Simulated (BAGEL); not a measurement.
# C2H8GaN (SMILES [CH3][Ga]([CH3])[NH2]) at HF/cc-pVDZ (density fitting with cc-pvqz-jkfit)

Aim: the vertical ionisation energy of C2H8GaN at HF/cc-pVDZ (density fitting with cc-pvqz-jkfit), from 2 runs. 

Program for the calculation: BAGEL 1.2.2.

2 further runs of the same task are left out: 2 set aside as unsound or not needed.

**1. The system as given**

C2H8GaN: 12 atoms, total charge 0, spin state singlet. As SMILES, `[CH3][Ga]([CH3])[NH2]`. Geometry: relaxed at PBE0-D4/def2-TZVP.

Bond lengths: C1–Ga2 1.967 Å, Ga2–C3 1.967 Å, Ga2–N4 1.824 Å, C1–H5 1.091 Å, C1–H6 1.093 Å, C1–H7 1.093 Å, C3–H8 1.093 Å, C3–H9 1.091 Å, C3–H10 1.093 Å, N4–H11 1.006 Å, N4–H12 1.006 Å. Some angles: C1–Ga2–C3 126.1°, C1–Ga2–N4 117.0°, C3–Ga2–N4 117.0°, Ga2–C1–H5 111.8°, Ga2–C1–H6 110.6°, Ga2–C1–H7 110.6°, Ga2–C3–H8 110.6°, Ga2–C3–H9 111.7°, Ga2–C3–H10 110.6°, Ga2–N4–H11 124.2°.

**2. A single-point energy at HF/cc-pVDZ (density fitting with cc-pvqz-jkfit)**

Contents of input.json:

```json
{ "bagel" : [

{
  "title" : "molecule",
  "basis" : "cc-pvdz.json",
  "df_basis" : "cc-pvqz-jkfit",
  "angstrom" : true,
  "geometry" : [
    { "atom" : "C", "xyz" : [   -0.496600,    1.795100,   -0.383100 ] },
    { "atom" : "Ga", "xyz" : [   -0.078800,   -0.097900,   -0.052000 ] },
    { "atom" : "C", "xyz" : [    1.442300,   -0.783000,    0.989400 ] },
    { "atom" : "N", "xyz" : [   -1.206800,   -1.333200,   -0.779100 ] },
    { "atom" : "H", "xyz" : [   -1.389900,    1.910300,   -0.999000 ] },
    { "atom" : "H", "xyz" : [   -0.659300,    2.323300,    0.559900 ] },
    { "atom" : "H", "xyz" : [    0.336100,    2.290100,   -0.889200 ] },
    { "atom" : "H", "xyz" : [    1.414300,   -0.397200,    2.011600 ] },
    { "atom" : "H", "xyz" : [    1.443400,   -1.873300,    1.034100 ] },
    { "atom" : "H", "xyz" : [    2.387700,   -0.456700,    0.548400 ] },
    { "atom" : "H", "xyz" : [   -2.017200,   -1.104900,   -1.329400 ] },
    { "atom" : "H", "xyz" : [   -1.098200,   -2.328000,   -0.677500 ] }
  ]
},
{
  "title" : "hf"
},
{
  "title" : "print",
  "file" : "orbitals.molden",
  "orbitals" : true
}

]}
```

The basis set cc-pVDZ is read from a file made from the Basis Set Exchange's data (not shown).

The run is started by

```console
$ BAGEL_NUM_THREADS=1 BAGEL input.json > input.out
```

What it wrote:

```text
* using 1 threads per process

  ===============================================================
  ===============================================================

  *** Geometry ***

  { "atom" : "C", "xyz" : [     -0.938438,      3.392247,     -0.723954 ] },
  { "atom" : "Ga", "xyz" : [     -0.148910,     -0.185004,     -0.098266 ] },
  { "atom" : "C", "xyz" : [      2.725552,     -1.479656,      1.869695 ] },
  { "atom" : "N", "xyz" : [     -2.280521,     -2.519383,     -1.472286 ] },
  { "atom" : "H", "xyz" : [     -2.626530,      3.609944,     -1.887836 ] },
  { "atom" : "H", "xyz" : [     -1.245896,      4.390401,      1.058058 ] },
  { "atom" : "H", "xyz" : [      0.635137,      4.327662,     -1.680344 ] },
  { "atom" : "H", "xyz" : [      2.672640,     -0.750599,      3.801373 ] },
  { "atom" : "H", "xyz" : [      2.727631,     -3.540024,      1.954166 ] },
  { "atom" : "H", "xyz" : [      4.512099,     -0.863038,      1.036326 ] },
  { "atom" : "H", "xyz" : [     -3.811956,     -2.087958,     -2.512202 ] },
  { "atom" : "H", "xyz" : [     -2.075297,     -4.399282,     -1.280289 ] },

  Number of auxiliary basis functions:      944

  Since a DF basis is specified, we compute 2- and 3-index integrals:
    o Being stored without compression. Storage requirement is 0.090 GB

  Number of basis functions:      109
  Number of electrons      :       58

    * METHOD: MOLECULE                             1.26

  *** RHF ***

  === Nuclear Repulsion ===
   277.3089924280

      * DIIS with orbital gradients will be used.

  === RHF iteration (cc-pvdz.json) ===
      0      -2057.77573323          0.01664617           0.28
      1      -2058.00444759          0.00948839           0.30
      2      -2058.08501680          0.00140994           0.27
      3      -2058.08720141          0.00057926           0.27
      4      -2058.08751663          0.00005888           0.28
      5      -2058.08752271          0.00001390           0.28
      6      -2058.08752307          0.00000414           0.31
      7      -2058.08752310          0.00000136           0.28
      8      -2058.08752311          0.00000066           0.28
      9      -2058.08752311          0.00000014           0.27
     10      -2058.08752311          0.00000004           0.27
     11      -2058.08752311          0.00000002           0.27
     12      -2058.08752311          0.00000000           0.27
    * SCF iteration converged.

    * Permanent dipole moment:
           (    0.065129,     0.070332,     0.039994) a.u.

    * METHOD: HF                                   4.20

    * METHOD: PRINT                                0.02

  ===============================================================
```

Wall time 6.3 s (1 thread of Intel Xeon Platinum 8375C at 2.90GHz (Ice Lake), shared host); peak memory 0.3 GiB.

**3. The doublet cation at the same level**

Contents of calc.json:

```json
{ "bagel" : [

{
  "title" : "molecule",
  "basis" : "cc-pvdz.json",
  "df_basis" : "cc-pvqz-jkfit",
  "angstrom" : true,
  "geometry" : [
    { "atom" : "C", "xyz" : [      -0.496600,       1.795100,      -0.383100 ] },
    { "atom" : "Ga", "xyz" : [      -0.078800,      -0.097900,      -0.052000 ] },
    { "atom" : "C", "xyz" : [       1.442300,      -0.783000,       0.989400 ] },
    { "atom" : "N", "xyz" : [      -1.206800,      -1.333200,      -0.779100 ] },
    { "atom" : "H", "xyz" : [      -1.389900,       1.910300,      -0.999000 ] },
    { "atom" : "H", "xyz" : [      -0.659300,       2.323300,       0.559900 ] },
    { "atom" : "H", "xyz" : [       0.336100,       2.290100,      -0.889200 ] },
    { "atom" : "H", "xyz" : [       1.414300,      -0.397200,       2.011600 ] },
    { "atom" : "H", "xyz" : [       1.443400,      -1.873300,       1.034100 ] },
    { "atom" : "H", "xyz" : [       2.387700,      -0.456700,       0.548400 ] },
    { "atom" : "H", "xyz" : [      -2.017200,      -1.104900,      -1.329400 ] },
    { "atom" : "H", "xyz" : [      -1.098200,      -2.328000,      -0.677500 ] }
  ]
},

{
  "title" : "uhf",
  "charge" : 1,
  "nopen" : 1
},

{
  "title" : "print",
  "file" : "orbitals.molden",
  "orbitals" : true
}

]}
```

The basis set cc-pVDZ is read from a file made from the Basis Set Exchange's data (not shown).

The run is started by

```console
$ BAGEL_NUM_THREADS=1 BAGEL calc.json > calc.out
```

What it wrote:

```text
* using 1 threads per process

  ===============================================================
  ===============================================================

  *** Geometry ***

  { "atom" : "C", "xyz" : [     -0.938438,      3.392247,     -0.723954 ] },
  { "atom" : "Ga", "xyz" : [     -0.148910,     -0.185004,     -0.098266 ] },
  { "atom" : "C", "xyz" : [      2.725552,     -1.479656,      1.869695 ] },
  { "atom" : "N", "xyz" : [     -2.280521,     -2.519383,     -1.472286 ] },
  { "atom" : "H", "xyz" : [     -2.626530,      3.609944,     -1.887836 ] },
  { "atom" : "H", "xyz" : [     -1.245896,      4.390401,      1.058058 ] },
  { "atom" : "H", "xyz" : [      0.635137,      4.327662,     -1.680344 ] },
  { "atom" : "H", "xyz" : [      2.672640,     -0.750599,      3.801373 ] },
  { "atom" : "H", "xyz" : [      2.727631,     -3.540024,      1.954166 ] },
  { "atom" : "H", "xyz" : [      4.512099,     -0.863038,      1.036326 ] },
  { "atom" : "H", "xyz" : [     -3.811956,     -2.087958,     -2.512202 ] },
  { "atom" : "H", "xyz" : [     -2.075297,     -4.399282,     -1.280289 ] },

  Number of auxiliary basis functions:      944

  Since a DF basis is specified, we compute 2- and 3-index integrals:
    o Being stored without compression. Storage requirement is 0.090 GB

  Number of basis functions:      109
  Number of electrons      :       58

    * METHOD: MOLECULE                             1.30

  *** Open-shell HF ***

  === Nuclear Repulsion ===
   277.3089924280

      * DIIS with orbital gradients will be used.

  === UHF iteration (cc-pvdz.json) ===
      0      -2057.48909170          0.02786168           0.53
      1      -2057.67099250          0.01940631           0.54
      2      -2057.72209263          0.01141972           0.54
      3      -2057.75671661          0.00120594           0.53
      4      -2057.75768053          0.00029272           0.51
      5      -2057.75786253          0.00010884           0.52
      6      -2057.75793423          0.00004271           0.52
      7      -2057.75795246          0.00001496           0.53
      8      -2057.75795497          0.00000508           0.52
      9      -2057.75795537          0.00000201           0.51
     10      -2057.75795545          0.00000108           0.51
     11      -2057.75795547          0.00000067           0.51
     12      -2057.75795547          0.00000032           0.52
     13      -2057.75795547          0.00000017           0.52
     14      -2057.75795547          0.00000011           0.52
     15      -2057.75795547          0.00000009           0.52
     16      -2057.75795547          0.00000008           0.53
     17      -2057.75795547          0.00000006           0.53
     18      -2057.75795547          0.00000004           0.53
     19      -2057.75795547          0.00000002           0.51
     20      -2057.75795547          0.00000001           0.51
    * SCF iteration converged.

    * S^2 (UHF) is 0.8238

    * Permanent dipole moment:
           (   -0.552135,    -0.606862,    -0.357382) a.u.

    * METHOD: UHF                                 11.52

    * METHOD: PRINT                                0.02

  ===============================================================
```

Wall time 14 s (1 thread of Intel Xeon Platinum 8375C at 2.90GHz (Ice Lake), shared host); peak memory 0.3 GiB.

**4. Results**

Level: HF/cc-pVDZ (density fitting with cc-pvqz-jkfit).

| quantity | value |
| --- | --- |
| singlet C2H8GaN: total energy | -2058.08752 Eh |
| singlet C2H8GaN: dipole moment | 0.26 D |
| singlet C2H8GaN: HOMO energy | -10.19 eV |
| singlet C2H8GaN: LUMO energy | 3.18 eV |
| singlet C2H8GaN: HOMO–LUMO gap | 13.37 eV |
| doublet cation: total energy | -2057.75796 Eh |
| doublet cation: ⟨S²⟩ | 0.824 |
| vertical ionisation energy (to the doublet cation) | 8.968 eV |

What this shows: The vertical ionisation energy comes to 8.97 eV (865 kJ/mol). −ε(HOMO) before ionisation, 10.19 eV, is 1.22 eV above this ionisation energy.
